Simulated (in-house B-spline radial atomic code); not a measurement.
# Pt¹⁸⁺: binding energies from hole states

Aim: binding energies of the shells of Pt¹⁸⁺, from runs with electrons taken out, set against the orbital energies of the parent.

Method: Dirac-Hartree-Fock, average of configuration, Fermi nucleus, basis-set limit. Code: in-house B-spline radial atomic code version 1.

## 1. What is computed

* element: platinum (Z = 78)
* charge: +18
* electrons: 60
* configuration: [Kr] 4d10 4f12 5s2
* Hamiltonian: Dirac-Coulomb
* nucleus: Fermi, rms radius 5.427 fm

The outer shells:

[Kr] 4d10 4f12 5s2
```
[Kr] core
4d [↑↓][↑↓][↑↓][↑↓][↑↓]
4f [↑↓][↑↓][↑↓][↑↓][↑↓][↑ ][↑ ]
5s [↑↓]
```

The boxes draw the filling by Hund's rule, which heavy ions in jj coupling don't follow; these runs average over all states of the configuration.

Input settings:

```ini
Z = 78
electrons = 60.0
configuration = [Kr] 4d10 4f12 5s2
hamiltonian = dirac
method = hf
spin_polarised = False
nucleus = fermi
rms_radius = 5.427
mass_number = 195
atomic_mass = 194.964794325
speed_of_light = 137.035999084
```

From the earlier run of the reference: total energy -18315.386565 hartree. Levels, eight at most:

```
orbital  occupation  energy (eV)  <r> (bohr)
  4s1/2           2     -1174.59      0.4114
  4p1/2           2     -1056.75      0.4146
  4p3/2           4      -961.42      0.4448
  4d3/2           4      -769.31      0.4503
  4d5/2           6      -751.08      0.4603
  4f5/2     5.14286      -506.32      0.4681
  4f7/2     6.85714      -502.41      0.4732
  5s1/2           2      -473.07      0.8478
```

## 2. The 1s hole

The settings differ from step 1 so:

```diff
@@ -1,4 +1,4 @@
 Z = 78
-electrons = 60.0
-configuration = [Kr] 4d10 4f12 5s2
+electrons = 59.0
+configuration = 1s1 2s2 2p6 3s2 3p6 3d10 4s2 4p6 4d10 4f12 5s2
 hamiltonian = dirac
```

From the run's result record (rounded, not every field):

```text
{
  "status": "converged",
  "iterations": 10,
  "energy [hartree]": {"total": -15402.2895929, "kinetic": 17402.6467382, "nuclear": -38313.4256998, "coulomb": 5783.22391516, "exact_exchange": -274.734546414},
  "breit [hartree]": {"gaunt": 12.03417, "retardation": -1.617442, "frequency_dependence": -0.2398037},
  "qed [hartree]": {"self_energy": 10.5777, "uehling": -2.039332, "wichmann_kroll": 0.08748183},
  "recoil [hartree]": 0.02799222,
  "total_with_corrections [hartree]": -15383.458823,
  "orbitals [hartree, bohr; first row names the columns]": [
    ["name", "occ", "eps", "<r>"],
    ["1s1/2", 1.0, -2965.7986, 0.017113],
    ["2s1/2", 2.0, -544.0543, 0.070944],
    ["2p1/2", 2.0, -525.12316, 0.058265],
    ["2p3/2", 4.0, -458.55662, 0.066674],
    ["3s1/2", 2.0, -144.13272, 0.18385],
    ["3p1/2", 2.0, -134.75002, 0.17376],
    ["3p3/2", 4.0, -119.8382, 0.18903],
    ["3d3/2", 4.0, -103.33543, 0.16466],
    ["3d5/2", 6.0, -100.10818, 0.16938],
    ["4s1/2", 2.0, -45.506236, 0.40514],
    ["4p1/2", 2.0, -41.276482, 0.40652],
    ["4p3/2", 4.0, -37.568204, 0.43645],
    ["4d3/2", 4.0, -30.373326, 0.44002],
    ["4d5/2", 6.0, -29.651168, 0.44995],
    ["4f5/2", 5.1429, -20.393961, 0.45375],
    ["4f7/2", 6.8571, -20.234959, 0.45874],
    ["5s1/2", 2.0, -18.717644, 0.82789]
  ],
  "sum_r [bohr^k]": {"-1": 491.2226, "1": 18.65238, "2": 9.037544},
  "energy_minus_base [hartree]": 2913.09697,
  "energy_minus_base_with_corrections [hartree]": 2897.77692
}
```

It took 1.5 s on 1 thread, shared host.

energy_minus_base is the energy less that of the reference run.

## 3. The 2s hole

The settings differ from step 2 so:

```diff
@@ -2,3 +2,3 @@
 electrons = 59.0
-configuration = 1s1 2s2 2p6 3s2 3p6 3d10 4s2 4p6 4d10 4f12 5s2
+configuration = 1s2 2s1 2p6 3s2 3p6 3d10 4s2 4p6 4d10 4f12 5s2
 hamiltonian = dirac
```

From the record:

```text
{
  "status": "converged",
  "iterations": 10,
  "energy [hartree]": {"total": -17786.2486307, "kinetic": 20247.8082528, "nuclear": -43628.8094978, "coulomb": 5905.59396623, "exact_exchange": -310.841352001},
  "breit [hartree]": {"gaunt": 21.84727, "retardation": -2.337334, "frequency_dependence": -0.4511775},
  "qed [hartree]": {"self_energy": 16.21504, "uehling": -3.237322, "wichmann_kroll": 0.1391501},
  "recoil [hartree]": 0.03008828,
  "total_with_corrections [hartree]": -17754.0429139,
  "orbitals [hartree, bohr; first row names the columns]": [
    ["name", "occ", "eps", "<r>"],
    ["1s1/2", 2.0, -2929.2607, 0.017149],
    ["2s1/2", 1.0, -540.19255, 0.071607],
    ["2p1/2", 2.0, -517.50875, 0.058856],
    ["2p3/2", 4.0, -453.15059, 0.067197],
    ["3s1/2", 2.0, -143.17272, 0.18456],
    ["3p1/2", 2.0, -133.62487, 0.17485],
    ["3p3/2", 4.0, -119.07752, 0.18992],
    ["3d3/2", 4.0, -103.15686, 0.16512],
    ["3d5/2", 6.0, -99.981502, 0.16978],
    ["4s1/2", 2.0, -45.279295, 0.40667],
    ["4p1/2", 2.0, -41.015783, 0.40855],
    ["4p3/2", 4.0, -37.392857, 0.43811],
    ["4d3/2", 4.0, -30.334574, 0.44071],
    ["4d5/2", 6.0, -29.624173, 0.45051],
    ["4f5/2", 5.1429, -20.439942, 0.45287],
    ["4f7/2", 6.8571, -20.279757, 0.45785],
    ["5s1/2", 2.0, -18.657386, 0.83046]
  ],
  "sum_r [bohr^k]": {"-1": 559.383, "1": 18.62828, "2": 9.054126},
  "energy_minus_base [hartree]": 529.137935,
  "energy_minus_base_with_corrections [hartree]": 527.19283
}
```

It took 1.5 s on 1 thread, shared host.

## 4. The 2p1/2 hole

In configurations, a minus sign after the shell means j = l − 1/2 and a plus sign j = l + 1/2; the count of electrons follows.

The settings differ from step 3 so:

```diff
@@ -2,3 +2,3 @@
 electrons = 59.0
-configuration = 1s2 2s1 2p6 3s2 3p6 3d10 4s2 4p6 4d10 4f12 5s2
+configuration = 1s2 2s2 2p-1 2p+4 3s2 3p6 3d10 4s2 4p6 4d10 4f12 5s2
 hamiltonian = dirac
```

From the record:

```text
{
  "status": "converged",
  "iterations": 10,
  "energy [hartree]": {"total": -17808.83641, "kinetic": 20281.3216034, "nuclear": -43666.1511441, "coulomb": 5887.56969887, "exact_exchange": -311.576568212},
  "breit [hartree]": {"gaunt": 20.96076, "retardation": -2.217166, "frequency_dependence": -0.4370259},
  "qed [hartree]": {"self_energy": 17.1722, "uehling": -3.419934, "wichmann_kroll": 0.1465763},
  "recoil [hartree]": 0.03234932,
  "total_with_corrections [hartree]": -17776.598657,
  "orbitals [hartree, bohr; first row names the columns]": [
    ["name", "occ", "eps", "<r>"],
    ["1s1/2", 2.0, -2932.6958, 0.017137],
    ["2s1/2", 2.0, -539.92497, 0.07134],
    ["2p1/2", 1.0, -520.26327, 0.059055],
    ["2p3/2", 4.0, -455.01314, 0.067081],
    ["3s1/2", 2.0, -143.48487, 0.18445],
    ["3p1/2", 2.0, -133.55743, 0.17465],
    ["3p3/2", 4.0, -119.27841, 0.1897],
    ["3d3/2", 4.0, -103.0909, 0.16515],
    ["3d5/2", 6.0, -100.11171, 0.16955],
    ["4s1/2", 2.0, -45.347797, 0.40624],
    ["4p1/2", 2.0, -41.005321, 0.40856],
    ["4p3/2", 4.0, -37.437839, 0.43768],
    ["4d3/2", 4.0, -30.321118, 0.44083],
    ["4d5/2", 6.0, -29.650914, 0.45011],
    ["4f5/2", 5.1429, -20.428841, 0.45308],
    ["4f7/2", 6.8571, -20.269878, 0.45802],
    ["5s1/2", 2.0, -18.675096, 0.8297]
  ],
  "sum_r [bohr^k]": {"-1": 559.8642, "1": 18.6337, "2": 9.049988},
  "energy_minus_base [hartree]": 506.550155,
  "energy_minus_base_with_corrections [hartree]": 504.637087
}
```

It took 1.5 s on 1 thread, shared host.

## 5. The 2p3/2 hole

The settings differ from step 4 so:

```diff
@@ -2,3 +2,3 @@
 electrons = 59.0
-configuration = 1s2 2s2 2p-1 2p+4 3s2 3p6 3d10 4s2 4p6 4d10 4f12 5s2
+configuration = 1s2 2s2 2p-2 2p+3 3s2 3p6 3d10 4s2 4p6 4d10 4f12 5s2
 hamiltonian = dirac
```

From the record:

```text
{
  "status": "converged",
  "iterations": 10,
  "energy [hartree]": {"total": -17872.3726754, "kinetic": 20504.0408488, "nuclear": -43964.2139477, "coulomb": 5901.09257544, "exact_exchange": -313.292151894},
  "breit [hartree]": {"gaunt": 21.64564, "retardation": -2.217149, "frequency_dependence": -0.3479736},
  "qed [hartree]": {"self_energy": 17.11649, "uehling": -3.437716, "wichmann_kroll": 0.1474563},
  "recoil [hartree]": 0.03194619,
  "total_with_corrections [hartree]": -17839.4339904,
  "orbitals [hartree, bohr; first row names the columns]": [
    ["name", "occ", "eps", "<r>"],
    ["1s1/2", 2.0, -2929.8347, 0.017142],
    ["2s1/2", 2.0, -539.22935, 0.071389],
    ["2p1/2", 2.0, -518.67081, 0.058832],
    ["2p3/2", 3.0, -454.43774, 0.06746],
    ["3s1/2", 2.0, -143.38515, 0.18455],
    ["3p1/2", 2.0, -133.72368, 0.17475],
    ["3p3/2", 4.0, -119.04805, 0.1897],
    ["3d3/2", 4.0, -103.23774, 0.16499],
    ["3d5/2", 6.0, -99.929463, 0.16983],
    ["4s1/2", 2.0, -45.324478, 0.40641],
    ["4p1/2", 2.0, -41.037654, 0.40838],
    ["4p3/2", 4.0, -37.38775, 0.43811],
    ["4d3/2", 4.0, -30.351713, 0.44048],
    ["4d5/2", 6.0, -29.61503, 0.4506],
    ["4f5/2", 5.1429, -20.437075, 0.4529],
    ["4f7/2", 6.8571, -20.276143, 0.45792],
    ["5s1/2", 2.0, -18.66901, 0.82996]
  ],
  "sum_r [bohr^k]": {"-1": 563.6856, "1": 18.63019, "2": 9.052376},
  "energy_minus_base [hartree]": 443.01389,
  "energy_minus_base_with_corrections [hartree]": 441.801754
}
```

Run time: 1.5 s. Hardware: 1 thread, shared host.

## 6. The 3s hole

The settings differ from step 5 so:

```diff
@@ -2,3 +2,3 @@
 electrons = 59.0
-configuration = 1s2 2s2 2p-2 2p+3 3s2 3p6 3d10 4s2 4p6 4d10 4f12 5s2
+configuration = 1s2 2s2 2p6 3s1 3p6 3d10 4s2 4p6 4d10 4f12 5s2
 hamiltonian = dirac
```

From the record:

```text
{
  "status": "converged",
  "iterations": 10,
  "energy [hartree]": {"total": -18176.9467395, "kinetic": 20769.1103733, "nuclear": -44613.8042639, "coulomb": 5990.0193612, "exact_exchange": -322.272210125},
  "breit [hartree]": {"gaunt": 22.8558, "retardation": -2.42378, "frequency_dependence": -0.4390258},
  "qed [hartree]": {"self_energy": 16.96707, "uehling": -3.38729, "wichmann_kroll": 0.1454039},
  "recoil [hartree]": 0.03098616,
  "total_with_corrections [hartree]": -18143.1975707,
  "orbitals [hartree, bohr; first row names the columns]": [
    ["name", "occ", "eps", "<r>"],
    ["1s1/2", 2.0, -2920.9354, 0.017149],
    ["2s1/2", 2.0, -534.70255, 0.071664],
    ["2p1/2", 2.0, -512.59827, 0.059097],
    ["2p3/2", 4.0, -448.83393, 0.067473],
    ["3s1/2", 1.0, -142.50928, 0.18612],
    ["3p1/2", 2.0, -132.06507, 0.17596],
    ["3p3/2", 4.0, -117.72623, 0.19117],
    ["3d3/2", 4.0, -101.82961, 0.16662],
    ["3d5/2", 6.0, -98.757171, 0.17125],
    ["4s1/2", 2.0, -45.077736, 0.40772],
    ["4p1/2", 2.0, -40.811132, 0.41036],
    ["4p3/2", 4.0, -37.214103, 0.43995],
    ["4d3/2", 4.0, -30.171246, 0.44308],
    ["4d5/2", 6.0, -29.475695, 0.45278],
    ["4f5/2", 5.1429, -20.473464, 0.45323],
    ["4f7/2", 6.8571, -20.315563, 0.45811],
    ["5s1/2", 2.0, -18.606766, 0.83254]
  ],
  "sum_r [bohr^k]": {"-1": 572.013, "1": 18.58468, "2": 9.077826},
  "energy_minus_base [hartree]": 138.439826,
  "energy_minus_base_with_corrections [hartree]": 138.038173
}
```

It took 1.6 s on 1 thread, shared host.

Radial density 4πr²n(r) and radial functions P(r) = rR(r):

| r (bohr) | 4πr²n | 3s1/2 | 4f7/2 |
| --- | --- | --- | --- |
| 0.00153 | 18.32 | 0.4804 | 0.0000 |
| 0.00228 | 31.44 | 0.6219 | 0.0000 |
| 0.00339 | 50.80 | 0.7742 | 0.0000 |
| 0.00505 | 75.64 | 0.9078 | 0.0000 |
| 0.00751 | 99.69 | 0.9580 | 0.0000 |
| 0.0112 | 111.7 | 0.8204 | 0.0002 |
| 0.0166 | 105.6 | 0.3816 | 0.0008 |
| 0.0247 | 99.80 | -0.4008 | 0.0034 |
| 0.0368 | 122.4 | -1.2624 | 0.0135 |
| 0.0548 | 142.5 | -1.4735 | 0.0483 |
| 0.0815 | 118.7 | -0.2960 | 0.1517 |
| 0.121 | 123.2 | 1.7411 | 0.4003 |
| 0.180 | 113.6 | 2.6144 | 0.8493 |
| 0.269 | 71.27 | 1.5244 | 1.3605 |
| 0.400 | 84.97 | 0.3585 | 1.5199 |
| 0.595 | 39.34 | 0.0307 | 1.1112 |
| 0.885 | 7.720 | -0.0008 | 0.4687 |
| 1.32 | 0.5914 | -0.0009 | 0.0856 |
| 1.96 | 0.004233 | -0.0001 | 0.0045 |
| 2.91 | 6.309e-07 | 0.0000 | 0.0000 |

On the record's full grid the radial density has clear maxima near r = 0.011, 0.055, 0.15, 0.40 bohr.

## 7. The 3p1/2 hole

The settings differ from step 6 so:

```diff
@@ -2,3 +2,3 @@
 electrons = 59.0
-configuration = 1s2 2s2 2p6 3s1 3p6 3d10 4s2 4p6 4d10 4f12 5s2
+configuration = 1s2 2s2 2p6 3s2 3p-1 3p+4 3d10 4s2 4p6 4d10 4f12 5s2
 hamiltonian = dirac
```

From the record:

```text
{
  "status": "converged",
  "iterations": 10,
  "energy [hartree]": {"total": -18187.0032102, "kinetic": 20782.8378407, "nuclear": -44631.5675082, "coulomb": 5984.49226346, "exact_exchange": -322.765806205},
  "breit [hartree]": {"gaunt": 22.68311, "retardation": -2.401349, "frequency_dependence": -0.4397265},
  "qed [hartree]": {"self_energy": 17.18386, "uehling": -3.428333, "wichmann_kroll": 0.14706},
  "recoil [hartree]": 0.03148745,
  "total_with_corrections [hartree]": -18153.2271026,
  "orbitals [hartree, bohr; first row names the columns]": [
    ["name", "occ", "eps", "<r>"],
    ["1s1/2", 2.0, -2921.551, 0.017147],
    ["2s1/2", 2.0, -535.16622, 0.071591],
    ["2p1/2", 2.0, -512.67513, 0.059148],
    ["2p3/2", 4.0, -449.18051, 0.067456],
    ["3s1/2", 2.0, -142.07933, 0.1855],
    ["3p1/2", 1.0, -132.68857, 0.17654],
    ["3p3/2", 4.0, -118.09652, 0.19101],
    ["3d3/2", 4.0, -101.67317, 0.16651],
    ["3d5/2", 6.0, -98.941533, 0.17116],
    ["4s1/2", 2.0, -45.146675, 0.40778],
    ["4p1/2", 2.0, -40.752148, 0.41014],
    ["4p3/2", 4.0, -37.240688, 0.43972],
    ["4d3/2", 4.0, -30.172577, 0.44303],
    ["4d5/2", 6.0, -29.490503, 0.45254],
    ["4f5/2", 5.1429, -20.45154, 0.45369],
    ["4f7/2", 6.8571, -20.325936, 0.4577],
    ["5s1/2", 2.0, -18.621907, 0.83197]
  ],
  "sum_r [bohr^k]": {"-1": 572.2413, "1": 18.588, "2": 9.075037},
  "energy_minus_base [hartree]": 128.383355,
  "energy_minus_base_with_corrections [hartree]": 128.008641
}
```

Wall time 1.5 s (1 thread, shared host).

## 8. The 3p3/2 hole

The settings differ from step 7 so:

```diff
@@ -2,3 +2,3 @@
 electrons = 59.0
-configuration = 1s2 2s2 2p6 3s2 3p-1 3p+4 3d10 4s2 4p6 4d10 4f12 5s2
+configuration = 1s2 2s2 2p6 3s2 3p-2 3p+3 3d10 4s2 4p6 4d10 4f12 5s2
 hamiltonian = dirac
```

From the record:

```text
{
  "status": "converged",
  "iterations": 10,
  "energy [hartree]": {"total": -18201.145476, "kinetic": 20832.8175196, "nuclear": -44702.1749917, "coulomb": 5991.68771932, "exact_exchange": -323.475723286},
  "breit [hartree]": {"gaunt": 22.82427, "retardation": -2.401044, "frequency_dependence": -0.4170535},
  "qed [hartree]": {"self_energy": 17.17417, "uehling": -3.432925, "wichmann_kroll": 0.147285},
  "recoil [hartree]": 0.03137591,
  "total_with_corrections [hartree]": -18167.2194,
  "orbitals [hartree, bohr; first row names the columns]": [
    ["name", "occ", "eps", "<r>"],
    ["1s1/2", 2.0, -2920.8608, 0.017148],
    ["2s1/2", 2.0, -534.82883, 0.071607],
    ["2p1/2", 2.0, -512.61012, 0.059092],
    ["2p3/2", 4.0, -448.70881, 0.06753],
    ["3s1/2", 2.0, -141.95008, 0.18554],
    ["3p1/2", 2.0, -132.30463, 0.17597],
    ["3p3/2", 3.0, -118.0439, 0.19186],
    ["3d3/2", 4.0, -101.82968, 0.16666],
    ["3d5/2", 6.0, -98.60749, 0.17126],
    ["4s1/2", 2.0, -45.130963, 0.40795],
    ["4p1/2", 2.0, -40.819709, 0.41034],
    ["4p3/2", 4.0, -37.190448, 0.4395],
    ["4d3/2", 4.0, -30.170094, 0.44312],
    ["4d5/2", 6.0, -29.467001, 0.45295],
    ["4f5/2", 5.1429, -20.476891, 0.4532],
    ["4f7/2", 6.8571, -20.300358, 0.45858],
    ["5s1/2", 2.0, -18.618092, 0.83214]
  ],
  "sum_r [bohr^k]": {"-1": 573.1466, "1": 18.58293, "2": 9.077918},
  "energy_minus_base [hartree]": 114.241089,
  "energy_minus_base_with_corrections [hartree]": 114.016344
}
```

Wall time 1.5 s (1 thread, shared host).

## 9. The 3d3/2 hole

The settings differ from step 8 so:

```diff
@@ -2,3 +2,3 @@
 electrons = 59.0
-configuration = 1s2 2s2 2p6 3s2 3p-2 3p+3 3d10 4s2 4p6 4d10 4f12 5s2
+configuration = 1s2 2s2 2p6 3s2 3p6 3d-3 3d+6 4s2 4p6 4d10 4f12 5s2
 hamiltonian = dirac
```

From the record:

```text
{
  "status": "converged",
  "iterations": 10,
  "energy [hartree]": {"total": -18217.6505647, "kinetic": 20851.0146586, "nuclear": -44727.4615145, "coulomb": 5982.90060765, "exact_exchange": -324.104316496},
  "breit [hartree]": {"gaunt": 22.90812, "retardation": -2.425239, "frequency_dependence": -0.4364433},
  "qed [hartree]": {"self_energy": 17.20962, "uehling": -3.433135, "wichmann_kroll": 0.1473058},
  "recoil [hartree]": 0.03154781,
  "total_with_corrections [hartree]": -18183.6487915,
  "orbitals [hartree, bohr; first row names the columns]": [
    ["name", "occ", "eps", "<r>"],
    ["1s1/2", 2.0, -2920.7489, 0.01715],
    ["2s1/2", 2.0, -535.29596, 0.071609],
    ["2p1/2", 2.0, -512.8166, 0.059082],
    ["2p3/2", 4.0, -449.29055, 0.067477],
    ["3s1/2", 2.0, -142.45488, 0.18536],
    ["3p1/2", 2.0, -132.28157, 0.17589],
    ["3p3/2", 4.0, -118.23254, 0.19092],
    ["3d3/2", 3.0, -102.12984, 0.16744],
    ["3d5/2", 6.0, -99.120448, 0.17099],
    ["4s1/2", 2.0, -45.173485, 0.40763],
    ["4p1/2", 2.0, -40.828321, 0.41018],
    ["4p3/2", 4.0, -37.253862, 0.4396],
    ["4d3/2", 4.0, -30.156909, 0.44228],
    ["4d5/2", 6.0, -29.512519, 0.45225],
    ["4f5/2", 5.1429, -20.430205, 0.45415],
    ["4f7/2", 6.8571, -20.330047, 0.45748],
    ["5s1/2", 2.0, -18.628211, 0.83172]
  ],
  "sum_r [bohr^k]": {"-1": 573.4708, "1": 18.59271, "2": 9.074824},
  "energy_minus_base [hartree]": 97.7360007,
  "energy_minus_base_with_corrections [hartree]": 97.5869524
}
```

Run time: 1.5 s. Hardware: 1 thread, shared host.

## 10. What the holes cost

| hole | ΔSCF (eV) | with Breit, QED, recoil (eV) | −ε of the parent (eV) | −ε less ΔSCF (eV) |
| --- | --- | --- | --- | --- |
| 1s | 79269.4 | 78852.5 | 79349.8 | 80.38 |
| 2s | 14398.6 | 14345.6 | 14442.6 | 44.07 |
| 2p1/2 | 13783.9 | 13731.9 | 13832.7 | 48.77 |
| 2p3/2 | 12055.0 | 12022.0 | 12100.2 | 45.21 |
| 3s | 3767.14 | 3756.21 | 3787.97 | 20.83 |
| 3p1/2 | 3493.49 | 3483.29 | 3515.44 | 21.95 |
| 3p3/2 | 3108.66 | 3102.54 | 3128.77 | 20.12 |
| 3d3/2 | 2659.53 | 2655.48 | 2682.45 | 22.92 |

**Reading.** Koopmans' values overshoot, as they freeze the orbitals; relaxation lowers the cost by 80.4 eV for 1s and 22.92 eV for 3d3/2. The difference of the 1s and 2p3/2 holes gives a Kα1 line at 66830.5 eV for this charge state (with Breit, QED and recoil). The spin-orbit splitting of the 2p hole is 1709.84 eV with those corrections. Values are for the free ion, measured from the vacuum level.
